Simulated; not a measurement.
# Ga2Te2O: one candidate of a structure search, part 2 of 3

The task: take a trial cell of Ga2Te2O to zero force and stress.

DFT PBE, scalar-relativistic, plane waves, PAW.

## (4) Full relaxation

The end of the coarse run is made exact in the group found at a tolerance of 0.06 Å and reduced to its primitive cell.

Input file input.yaml:

```yaml
crystal:
  lattice:
    - [4.1454022641, 0.0, 0.0]
    - [-2.0727011321, 3.5900236696, 0.0]
    - [0.0, 0.0, 7.2698931834]
  atoms:
    - { symbol: Ga, position: [0.6666666667, 0.3333333333, 0.3779992681] }
    - { symbol: Ga, position: [0.3333333333, 0.6666666667, 0.6220007319] }
    - { symbol: Te, position: [0.6666666667, 0.3333333333, 0.7991939933] }
    - { symbol: Te, position: [0.3333333333, 0.6666666667, 0.2008060067] }
    - { symbol: O, position: [0.0, 0.0, 0.0] }
basis:
  ecutwfc: 420
kpoints:
  mp_grid: { grid: [12, 12, 6] }
hamiltonian:
  xc: pbe
scf:
  occupations: { method: gaussian, width: 0.1 }
output:
  forces: true
  stress: true
  eigenvalues: true
  write_density: true
  write_potential: true
  elf: true
  volumetric_format: npy
relax:
  adjacent_minimum: "off"
  f_tol: 0.01
  max_steps: 80
  cell: { stress_tol: 0.05 }
```

On the command line:

```bash
dft run input.yaml --threads 1 --pin off --max-ram 2560MiB --backend cpu --events-out ev --progress --plain --runs-dir out
```

Output:

```text
Warning: RAYON_NUM_THREADS=1 ignored (pool sized by the plan → 1); use --threads N
Engine: dft, aarch64-unknown-linux-gnu
Pseudopotentials: kind: paw
Pseudopotential: Ga, paw, valence charge 13, recommended cutoff 420 eV (normal), Ga.paw
Pseudopotential: Te, paw, valence charge 16, recommended cutoff 420 eV (normal), Te.paw
Pseudopotential: O, paw, valence charge 6, recommended cutoff 420 eV (normal), O.paw
Functional definition: PBE
  parameter kappa = 0.804
  parameter beta = 0.06672455060314922
  exchange = pbe_x(kappa = kappa, mu = beta*pi^2/3)
  correlation = pbe_c(beta = beta)
Crystal: 5 atoms, lattice volume = 108.191 Å³
Basis set: ecut = 420 eV, 2053 PW (Γ), exchange–correlation on 60×60×100 points (8 copies of the dense FFT grid, shifted against one another)
Bands: 39, of which v1, the nominal top of the filled ones, is band 32 counted from 1 (31 counted from 0)
Symmetry: 12 space group operations
Space group: P-3m1 (ITA 164), of the structure as read, at distance tolerance 4.8e-5 Å
k-points: 100 of 864
Non-local potential: Ga, projectors of the file, l = 0: 2, l = 1: 2, l = 2: 3, l = 3: 1
Non-local potential: Te, projectors of the file, l = 0: 2, l = 1: 2, l = 2: 2, l = 3: 2
Non-local potential: O, projectors of the file, l = 0: 2, l = 1: 2, l = 2: 1
PAW form: soft (Blöchl's): semilocal exchange-correlation on the pseudo side does not see the compensation charge
PAW one-centre angular grid: Ga, 590 points (default); XC on 64 Gauss nodes
PAW one-centre angular grid: Te, 590 points (default); XC on 64 Gauss nodes
PAW one-centre angular grid: O, 110 points (default); XC on 64 Gauss nodes
Initial density: superposition of atomic densities (neutral atoms: chi_scale 0, normalization atom), corrected by the library's trained network
Initial wavefunctions: pseudopotential atomic-orbital guess
Functional: x = pbe(κ = 0.804, μ = 0.2195149727645171), c = pbe(β = 0.06672455060314922)
SCF iter   1: F=—  HF=-22090.749398 eV  |F-HF|=—  |Δ(HF+E_count)|=         —  Δρ=6.06e-3  dr2=5.94e-2  ethr=1.77e-3  ⟨swp⟩=7.4  Hψ=16249  notcnv=0
preconditioner: auto → Resta (q_TF=auto, 2.500 Å⁻¹)  ε∞=4.2  [insulator: Δε(μ)=0.224 eV  Ē_g=13.207 eV  σ=0.100 eV  W_gap=0.74  n_scr=34 (ndim 8)  ℏωp=23.7 eV  f_vac=0.020  D(μ)=0.31/eV (n_scr^D=0)  ε∞_Penn≈4.2]
SCF iter   2: F=—  HF=-22090.753416 eV  |F-HF|=—  |Δ(HF+E_count)|=   4.02e-3  Δρ=9.65e-3  dr2=1.30e-1  ethr=9.28e-5  ⟨swp⟩=2.0  Hψ=7221  notcnv=0  defer=22
preconditioner: auto → LDOS  [metal: Δε(μ)=0.074 eV  Ē_g=13.192 eV  σ=0.100 eV  W_gap=0.39  n_scr=34 (ndim 8)  ℏωp=23.7 eV  f_vac=0.020  D(μ)=0.62/eV (n_scr^D=2)  β→1.0]
SCF iter   3: F=—  HF=-22090.743215 eV  |F-HF|=—  |Δ(HF+E_count)|=   1.02e-2  Δρ=1.44e-3  dr2=8.64e-3  ethr=9.28e-5  ⟨swp⟩=2.0  Hψ=6236  notcnv=0  defer=22
SCF iter   4: F=—  HF=-22090.742595 eV  |F-HF|=—  |Δ(HF+E_count)|=   6.20e-4  Δρ=7.58e-4  dr2=4.27e-3  ethr=1.35e-5  ⟨swp⟩=3.0  Hψ=6979  notcnv=0  defer=22
SCF iter   5: F=—  HF=-22090.741925 eV  |F-HF|=—  |Δ(HF+E_count)|=   6.70e-4  Δρ=2.80e-4  dr2=5.61e-4  ethr=6.67e-6  ⟨swp⟩=1.9  Hψ=4165  notcnv=0  defer=22
SCF iter   6: F=—  HF=-22090.741832 eV  |F-HF|=—  |Δ(HF+E_count)|=   9.27e-5  Δρ=7.06e-5  dr2=3.09e-5  ethr=8.77e-7  ⟨swp⟩=2.0  Hψ=4399  notcnv=0  defer=22
SCF iter   7: F=—  HF=-22090.741784 eV  |F-HF|=—  |Δ(HF+E_count)|=   4.84e-5  Δρ=1.10e-5  dr2=4.23e-7  ethr=4.82e-8  ⟨swp⟩=2.0  Hψ=4551  notcnv=0  defer=5
SCF iter   8: F=-22090.741784 eV  HF=-22090.741784 eV  |F-HF|=2.10e-9  |Δ(HF+E_count)|=   3.18e-8  Δρ=3.89e-6  dr2=8.81e-9  ethr=1.56e-10  ⟨swp⟩=13.6  Hψ=30362  notcnv=0
SCF 1 converged in 8 iterations: F = -22090.741784 eV  dr2 = 8.81e-9
relax step   1: F+E_penalty+E_count = -22090.74178394 eV  Δ(F+E_penalty+E_count) = +0.000e0 eV  max|allowed force component| = 9.787e-2 eV/Å  Δτ_max = 0.0000 Å  P = -0.160 GPa  Ω = 108.191 Å³  (8 SCF iters, dr2 threshold 1.00e-7 eV, accepted)
Crystal: 5 atoms, lattice volume = 106.699 Å³
Basis set: ecut = 420 eV, 2041 PW (Γ), exchange–correlation on 60×60×100 points (8 copies of the dense FFT grid, shifted against one another)
Initial density: handed on by an earlier stage of this run
Initial wavefunctions: those handed on with the density
iter 1 solved again at ethr=1.34e-4 eV; its pass at ethr=3.10e-3 eV (dr2=8.60e-2 eV) is discarded
SCF iter   1: F=—  HF=-22090.734496 eV  |F-HF|=—  |Δ(HF+E_count)|=         —  Δρ=5.66e-3  dr2=8.83e-2  ethr=1.34e-4  ⟨swp⟩=1.0  Hψ=18243  notcnv=0
preconditioner: auto → LDOS  [metal: Δε(μ)=0.008 eV  Ē_g=13.228 eV  σ=0.100 eV  W_gap=0.04  n_scr=34 (ndim 8)  ℏωp=23.8 eV  f_vac=0.021  D(μ)=0.72/eV (n_scr^D=2)  β→1.0]
SCF iter   2: F=—  HF=-22090.751345 eV  |F-HF|=—  |Δ(HF+E_count)|=   1.68e-2  Δρ=8.14e-3  dr2=2.36e-1  ethr=1.34e-4  ⟨swp⟩=3.2  Hψ=6701  notcnv=0  recentre
SCF iter   3: F=—  HF=-22090.726806 eV  |F-HF|=—  |Δ(HF+E_count)|=   2.45e-2  Δρ=2.16e-3  dr2=1.86e-2  ethr=1.34e-4  ⟨swp⟩=2.4  Hψ=6266  notcnv=0  defer=141
SCF iter   4: F=—  HF=-22090.724745 eV  |F-HF|=—  |Δ(HF+E_count)|=   2.06e-3  Δρ=3.29e-4  dr2=9.12e-5  ethr=2.91e-5  ⟨swp⟩=1.7  Hψ=4402  notcnv=0  defer=141
SCF iter   5: F=—  HF=-22090.724751 eV  |F-HF|=—  |Δ(HF+E_count)|=   5.64e-6  Δρ=7.90e-5  dr2=3.79e-6  ethr=1.43e-7  ⟨swp⟩=2.2  Hψ=6962  notcnv=0  defer=141
SCF iter   6: F=-22090.724753 eV  HF=-22090.724753 eV  |F-HF|=6.10e-8  |Δ(HF+E_count)|=   2.06e-6  Δρ=1.91e-5  dr2=2.37e-7  ethr=7.81e-10  ⟨swp⟩=14.7  Hψ=30962  notcnv=0
SCF 2 converged in 6 iterations: F = -22090.724753 eV  dr2 = 2.37e-7
relax step   2: F+E_penalty+E_count = -22090.72475320 eV  Δ(F+E_penalty+E_count) = +1.703e-2 eV  max|allowed force component| = 3.648e-1 eV/Å  Δτ_max = 0.0603 Å  P = +0.237 GPa  Ω = 106.699 Å³  energy of the carried Pulay correction = +1.369e-3 eV  (6 SCF iters, dr2 threshold 5.00e-7 eV, rejected (line search))
Crystal: 5 atoms, lattice volume = 107.748 Å³
Basis set: ecut = 420 eV, 2065 PW (Γ), exchange–correlation on 60×60×100 points (8 copies of the dense FFT grid, shifted against one another)
iter 1 solved again at ethr=4.86e-5 eV; its pass at ethr=3.10e-3 eV (dr2=3.11e-2 eV) is discarded
SCF iter   1: F=—  HF=-22090.748607 eV  |F-HF|=—  |Δ(HF+E_count)|=         —  Δρ=3.79e-3  dr2=2.90e-2  ethr=4.86e-5  ⟨swp⟩=1.5  Hψ=17013  notcnv=0
preconditioner: auto → Resta (q_TF=auto, 2.501 Å⁻¹)  ε∞=4.2  [insulator: Δε(μ)=0.112 eV  Ē_g=13.207 eV  σ=0.100 eV  W_gap=0.54  n_scr=34 (ndim 8)  ℏωp=23.7 eV  f_vac=0.020  D(μ)=0.35/eV (n_scr^D=0)  ε∞_Penn≈4.2]
SCF iter   2: F=—  HF=-22090.749594 eV  |F-HF|=—  |Δ(HF+E_count)|=   9.87e-4  Δρ=5.94e-3  dr2=4.51e-2  ethr=4.53e-5  ⟨swp⟩=2.0  Hψ=6164  notcnv=0
preconditioner: auto → LDOS  [metal: Δε(μ)=0.040 eV  Ē_g=13.209 eV  σ=0.100 eV  W_gap=0.22  n_scr=34 (ndim 8)  ℏωp=23.7 eV  f_vac=0.020  D(μ)=0.53/eV (n_scr^D=2)  β→1.0]
SCF iter   3: F=—  HF=-22090.745601 eV  |F-HF|=—  |Δ(HF+E_count)|=   3.99e-3  Δρ=2.49e-3  dr2=7.06e-3  ethr=4.53e-5  ⟨swp⟩=1.5  Hψ=3963  notcnv=0
SCF iter   4: F=—  HF=-22090.745001 eV  |F-HF|=—  |Δ(HF+E_count)|=   6.00e-4  Δρ=2.51e-4  dr2=1.58e-4  ethr=1.10e-5  ⟨swp⟩=2.0  Hψ=5330  notcnv=0
SCF iter   5: F=—  HF=-22090.744998 eV  |F-HF|=—  |Δ(HF+E_count)|=   2.80e-6  Δρ=1.51e-4  dr2=1.33e-4  ethr=2.46e-7  ⟨swp⟩=2.0  Hψ=7108  notcnv=0
SCF iter   6: F=—  HF=-22090.744984 eV  |F-HF|=—  |Δ(HF+E_count)|=   1.38e-5  Δρ=6.90e-5  dr2=1.83e-5  ethr=2.08e-7  ⟨swp⟩=1.1  Hψ=3920  notcnv=0
SCF iter   7: F=—  HF=-22090.744938 eV  |F-HF|=—  |Δ(HF+E_count)|=   4.64e-5  Δρ=1.66e-5  dr2=7.50e-7  ethr=2.86e-8  ⟨swp⟩=2.0  Hψ=4509  notcnv=0
SCF iter   8: F=—  HF=-22090.744937 eV  |F-HF|=—  |Δ(HF+E_count)|=   5.72e-7  Δρ=2.64e-6  dr2=1.36e-8  ethr=1.17e-9  ⟨swp⟩=2.0  Hψ=4527  notcnv=0
SCF iter   9: F=—  HF=-22090.744937 eV  |F-HF|=—  |Δ(HF+E_count)|=   1.60e-9  Δρ=3.99e-7  dr2=2.70e-10  ethr=2.13e-11  ⟨swp⟩=2.9  Hψ=7537  notcnv=0
SCF iter  10: F=-22090.744937 eV  HF=-22090.744937 eV  |F-HF|=7.28e-12  |Δ(HF+E_count)|=  2.18e-11  Δρ=6.83e-8  dr2=2.64e-12  ethr=1.00e-12  ⟨swp⟩=6.8  Hψ=18437  notcnv=0
SCF 3 converged in 10 iterations: F = -22090.744937 eV  dr2 = 2.64e-12
relax step   3: F+E_penalty+E_count = -22090.74493725 eV  Δ(F+E_penalty+E_count) = -3.153e-3 eV  max|allowed force component| = 1.303e-2 eV/Å  Δτ_max = 0.0112 Å  P = -0.104 GPa  Ω = 107.748 Å³  energy of the carried Pulay correction = +4.049e-4 eV  (10 SCF iters, accepted)
[... 13 lines left out ...]
relax step   4: F+E_penalty+E_count = -22090.74554212 eV  Δ(F+E_penalty+E_count) = -6.049e-4 eV  max|allowed force component| = 8.630e-3 eV/Å  Δτ_max = 0.0082 Å  P = -0.034 GPa  Ω = 107.508 Å³  energy of the carried Pulay correction = +6.248e-4 eV  (9 SCF iters, dr2 threshold 5.14e-8 eV, accepted)
[... 12 lines left out ...]
relax step   5: F+E_penalty+E_count = -22090.74505891 eV  Δ(F+E_penalty+E_count) = +4.832e-4 eV  max|allowed force component| = 8.463e-3 eV/Å  Δτ_max = 0.0000 Å  P = -0.041 GPa  Ω = 107.508 Å³  stress off target by 5.54e-2 GPa  SCF on the basis re-selected at this cell (its energy is not comparable with the rows above)  (8 SCF iters)
[... 13 lines left out ...]
relax step   6: F+E_penalty+E_count = -22090.74515017 eV  Δ(F+E_penalty+E_count) = -9.125e-5 eV  max|allowed force component| = 3.590e-3 eV/Å  Δτ_max = 0.0024 Å  P = -0.016 GPa  Ω = 107.438 Å³  energy of the carried Pulay correction = +5.919e-5 eV  (8 SCF iters, dr2 threshold 7.67e-9 eV, accepted)
iter 1 solved again at ethr=2.80e-7 eV; its pass at ethr=3.10e-3 eV (dr2=1.79e-4 eV) is discarded
SCF iter   1: F=—  HF=-22090.745124 eV  |F-HF|=—  |Δ(HF+E_count)|=         —  Δρ=4.67e-6  dr2=7.18e-9  ethr=2.80e-7  ⟨swp⟩=3.0  Hψ=26646  notcnv=0
eigensolver tolerance schedule: the retry pair's looser diagonalisation over-reported the residual by 24913.99 of it (diagonalisation noise at an unbounded share of the residual, at the tolerance the schedule requests for it); recorded, not acted on — ethr = c·dr2/N_el stays at c = 1.0e-1
preconditioner: auto → Kerker (q_TF=auto, 2.503 Å⁻¹)  [metal: Δε(μ)=0.076 eV  Ē_g=13.223 eV  σ=0.100 eV  W_gap=0.41  n_scr=34 (ndim 8)  ℏωp=23.8 eV  f_vac=0.019  D(μ)=0.40/eV (n_scr^D=0)]
SCF iter   2: F=—  HF=-22090.745082 eV  |F-HF|=—  |Δ(HF+E_count)|=   4.20e-5  Δρ=2.75e-6  dr2=4.18e-9  ethr=1.12e-11  ⟨swp⟩=3.7  Hψ=10015  notcnv=0
SCF iter   3: F=—  HF=-22090.745082 eV  |F-HF|=—  |Δ(HF+E_count)|=   4.67e-9  Δρ=1.32e-6  dr2=1.91e-9  ethr=6.53e-12  ⟨swp⟩=2.4  Hψ=5258  notcnv=0
SCF iter   4: F=—  HF=-22090.745082 eV  |F-HF|=—  |Δ(HF+E_count)|=   1.67e-9  Δρ=1.17e-6  dr2=1.83e-9  ethr=2.98e-12  ⟨swp⟩=2.0  Hψ=6104  notcnv=0
SCF iter   5: F=—  HF=-22090.745082 eV  |F-HF|=—  |Δ(HF+E_count)|=  3.64e-11  Δρ=5.72e-7  dr2=5.59e-10  ethr=2.85e-12  ⟨swp⟩=2.0  Hψ=6101  notcnv=0
SCF iter   6: F=—  HF=-22090.745082 eV  |F-HF|=—  |Δ(HF+E_count)|=  9.09e-11  Δρ=2.44e-7  dr2=1.61e-10  ethr=1.00e-12  ⟨swp⟩=2.1  Hψ=5628  notcnv=0
SCF iter   7: F=-22090.745082 eV  HF=-22090.745082 eV  |F-HF|=2.55e-11  |Δ(HF+E_count)|=  2.91e-11  Δρ=1.06e-7  dr2=3.97e-11  ethr=1.00e-12  ⟨swp⟩=5.2  Hψ=17923  notcnv=0
SCF 7 converged in 7 iterations: F = -22090.745082 eV  dr2 = 3.97e-11
relax step   7: F+E_penalty+E_count = -22090.74508204 eV  Δ(F+E_penalty+E_count) = +6.812e-5 eV  max|allowed force component| = 3.579e-3 eV/Å  Δτ_max = 0.0000 Å  P = -0.016 GPa  Ω = 107.438 Å³  stress off target by 2.00e-2 GPa  SCF on the basis re-selected at this cell (its energy is not comparable with the rows above)  (7 SCF iters)
basis re-selected at this cell: Δ(F+E_penalty+E_count) = +6.812e-5 eV, ΔP = -0.000 GPa vs the last step (what re-selecting the basis moved, of the pressure what is left beyond the Pulay correction that the steps carried, after the strain that the cell walked since its last selection, with what the two solves' SCF thresholds leave and, on support functions, any second-order correction that the steps lacked; it is no measure of the basis error at this ecutwfc). This SCF's stress stands 2.00e-2 GPa from its target on what of the cell is left free (relax.cell.stress_tol is 5.00e-2 GPa) and its largest allowed force component is 3.58e-3 eV/Å (relax.f_tol is 1.00e-2 eV/Å): within both
SCF converged after 7 iterations
Free energy (F): -22090.745082 eV
Harris-Foulkes:  -22090.745082 eV  (|F-HF|=2.55e-11)
Internal energy: -22090.743059 eV  (E = F + TS)
E sigma→0 (E₀):  -22090.744071 eV
Entropy (-TS):   -0.002023 eV (-0.405 meV/atom)
Fermi energy:    9.451516 eV
--- Per-component energies (eV) ---
  E_band       = -579.081614
  E_kinetic    = 760.758374
  E_local      = -6369.941467  (includes V_loc(G=0)·N_el)
  E_nonlocal   = 274.047382
  E_hartree    = 3391.162454
  E_xc         = -459.390197
  E_vxc        = -416.511373  (∫ρ·V_xc dr)
  E_paw        = -13455.060734  (= ΣΔE_a)
  E_vpaw       = -1609.761148  (= ΣTr[D̂ρ^β])
  E_aug_tail   = 0.001694  (compensation charges beyond the density's cutoff)
  E_ewald      = -6232.320566
  E_smearing   = -0.002023  (= −TS)
  E_closure    = -0.000000  (closes the sum)
  Σ components = -22090.745082   (vs F -22090.745082, Δ=0.00e0)
--- Forces (eV/Å), atoms counted from 1 ---
  atom   1  Ga    -0.00000000     0.00000000    -0.00357898
  atom   2  Ga     0.00000000    -0.00000000     0.00357898
  atom   3  Te     0.00000000    -0.00000000    -0.00277784
  atom   4  Te    -0.00000000     0.00000000     0.00277784
  atom   5  O      0.00000000     0.00000000     0.00000000
  max |Σ_I F_I| component: 9.83e-18 eV/Å
--- Stress (GPa, compression-positive) ---
       -0.019956      -0.000000       0.000000
       -0.000000      -0.019956       0.000000
        0.000000       0.000000      -0.008156
  P = ⅓ Tr σ = -0.0160 GPa (-0.160 kbar)
--- Band table (eV; the first three rows and the last of 100) ---
  k-point 0: bands = ["-27.9551", "-27.9551", "-27.9289", "-27.9289", "-27.9254", "-27.9254", "-27.8658", "-27.8658", "-27.8655", "-27.8655", "-7.0167", "-5.6648", "-5.6548", "-5.6548", "-5.6314", "-5.6314", "-5.5384", "-5.5384", "-5.5255", "-5.4674", "-5.4674", "-3.0434", "-2.4977", "2.4423", "6.6053", "7.1412", "7.1412", "7.7697", "7.7697", "8.1805", "9.4145", "9.4145", "9.4910", "10.1362", "11.3523", "12.4348", "12.4348", "13.2329", "13.2329"]
  k-point 1: bands = ["-27.9551", "-27.9551", "-27.9289", "-27.9289", "-27.9254", "-27.9254", "-27.8658", "-27.8658", "-27.8655", "-27.8655", "-7.0143", "-5.6642", "-5.6549", "-5.6549", "-5.6315", "-5.6315", "-5.5384", "-5.5384", "-5.5256", "-5.4674", "-5.4674", "-3.0887", "-2.4640", "2.5392", "6.3699", "7.1186", "7.1186", "7.8612", "7.8612", "8.1969", "9.2307", "9.2667", "9.2667", "10.6326", "11.3101", "12.5838", "12.5838", "13.2054", "13.2054"]
  k-point 2: bands = ["-27.9552", "-27.9550", "-27.9289", "-27.9289", "-27.9254", "-27.9254", "-27.8658", "-27.8658", "-27.8655", "-27.8655", "-7.0093", "-5.6630", "-5.6549", "-5.6549", "-5.6316", "-5.6316", "-5.5383", "-5.5383", "-5.5258", "-5.4674", "-5.4674", "-3.1666", "-2.4091", "2.7597", "5.9047", "7.0825", "7.0825", "8.0904", "8.0904", "8.2357", "8.9347", "8.9347", "9.0252", "10.9096", "11.6708", "12.8732", "12.8732", "13.1531", "13.1531"]
  k-point 99: bands = ["-27.9536", "-27.9536", "-27.9304", "-27.9277", "-27.9277", "-27.9253", "-27.8644", "-27.8642", "-27.8642", "-27.8634", "-6.6659", "-5.6736", "-5.6736", "-5.6557", "-5.5906", "-5.5765", "-5.5765", "-5.5535", "-5.5387", "-5.5387", "-5.4754", "-1.7644", "-1.7644", "2.3924", "2.3924", "4.6326", "6.2887", "6.4705", "6.4705", "7.3201", "7.3201", "8.1992", "10.8134", "10.8134", "12.3335", "14.4859", "14.4859", "14.7705", "16.2112"]
--- Relaxed structure (5 steps of the walk, 4 accepted, 2 SCFs on fresh bases) ---
  F+E_penalty+E_count = -22090.74508204 eV   max|allowed force component| = 3.579e-3 eV/Å   (the final SCF, on the basis selected at the relaxed cell)
  cell:  # Å, volume = 107.4378 Å³
    - [4.114995161035462, 2.8655590779431927e-11, 9.028483220802759e-20]
    - [-2.057497580542548, 3.56369034589242, -2.419174787812247e-20]
    - [1.5833471504516002e-19, 4.2425659032948107e-20, 7.32635091047402]
  atoms:
    - { symbol: Ga, position: [0.6666666666666666, 0.3333333333333333, 0.37995801616469654] }
    - { symbol: Ga, position: [0.3333333333333333, 0.6666666666666667, 0.6200419838353037] }
    - { symbol: Te, position: [0.6666666666666666, 0.3333333333333333, 0.8003358273226882] }
    - { symbol: Te, position: [0.3333333333333333, 0.6666666666666667, 0.19966417267731207] }
    - { symbol: O, position: [-2.3204100813029705e-34, -1.6306367586491964e-34, 0.0] }
```

It took 3.5 min on 1 thread of Arm Neoverse V1, shared host; peak memory 0.6 GiB.

The steps of the relaxation:

| step | energy from step 1 (eV/cell) | largest force component (eV/Å) | pressure (GPa) | volume (Å³) |
| --- | --- | --- | --- | --- |
| 1 | 0.0000 | 0.0979 | -0.16 | 108.19 |
| 2 | 0.0170 | 0.3648 | 0.24 | 106.70 |
| 3 | -0.0032 | 0.0130 | -0.10 | 107.75 |
| 4 | -0.0038 | 0.0086 | -0.03 | 107.51 |
| 5 | -0.0033 | 0.0085 | -0.04 | 107.51 |
| 6 | -0.0034 | 0.0036 | -0.02 | 107.44 |
| 7 | -0.0033 | 0.0036 | -0.02 | 107.44 |

Step 1 is the start. Steps 5, 7 each repeat the geometry before them on a plane-wave basis chosen anew, so the energy can jump there without any move. Step 2 was tried and not accepted.

|  | before | after | change |
| --- | --- | --- | --- |
| a (Å) | 4.145 | 4.115 | -0.7 % |
| b (Å) | 4.145 | 4.115 | -0.7 % |
| c (Å) | 7.270 | 7.326 | +0.8 % |
| volume (Å³/atom) | 21.64 | 21.49 | -0.7 % |
| shortest distance (Å) | 2.718 | 2.718 | 0.0 % |
| space group (0.01 Å) | P-3m1 | P-3m1 | same |

Forces and stress were held to the start's 12 operations: a distortion of lower symmetry was not tested.

Density in a lattice plane of the grid's cell (edges 4.11 and 7.33 Å, at 0.333 of the third edge), which holds Ga and Te.

Ten even steps from ' ' (0.04 e/Å³) to '@' (32.12 e/Å³):
```
                            
                            
                ..--::..    
                ::====::    
                ..::::..    
                            
                            
                            
                            
                            
                  ....      
                ::@@##..    
                ::##**..    
                            
                            
                            
                            
                            
                            
                            
```
Columns run along the first of these edges and rows up along the second, over one cell in 14 and 20 even steps from the bottom left corner. Atoms in the plane (fractional): Ga at (0.67, 0.38), Te at (0.67, 0.80).

ELF in the same plane.

Ten even steps from ' ' (0.01) to '@' (0.59):
```
..::--::..::==%%@@@@@@@@##--
--........==%%%%%%**##%%@@##
**::  ..--##%%##::....==%%%%
%%--....++@@%%++  ..  ::##@@
@@++----**@@@@**::    ==##@@
%%**==++**@@@@##**++++##%%@@
##++==++**##%%%%##****##%%%%
**++====++******************
++========++++++++++++++++++
====----====++============++
++------==++====--....--==++
**==----++++==--  ..  ..==++
##**++++****++--..    ..==++
%%%%##%%%%%%**==--::::====##
@@@@%%%%@@@@##++========**%%
%%%%%%%%%%%%**==--------++##
****####**++--::........::==
----==----::..          ..::
..::::::::....  ......    ..
..::----::....--**####++::..
```
Columns run along the first of these edges and rows up along the second, over one cell in 14 and 20 even steps from the bottom left corner. Atoms in the plane (fractional): Ga at (0.67, 0.38), Te at (0.67, 0.80).

Both are smooth fields of the valence electrons: close to the nuclei they are not physical.

The highest ELF values outside the cores: 0.84 in the shell around O, 0.6 Å from O; 0.70 on the Te–Ga line, 1.3 Å from Te; 0.63 beside Te, off the lines to its neighbours, 1.3 Å from Te.

[end of part 2 of 3]
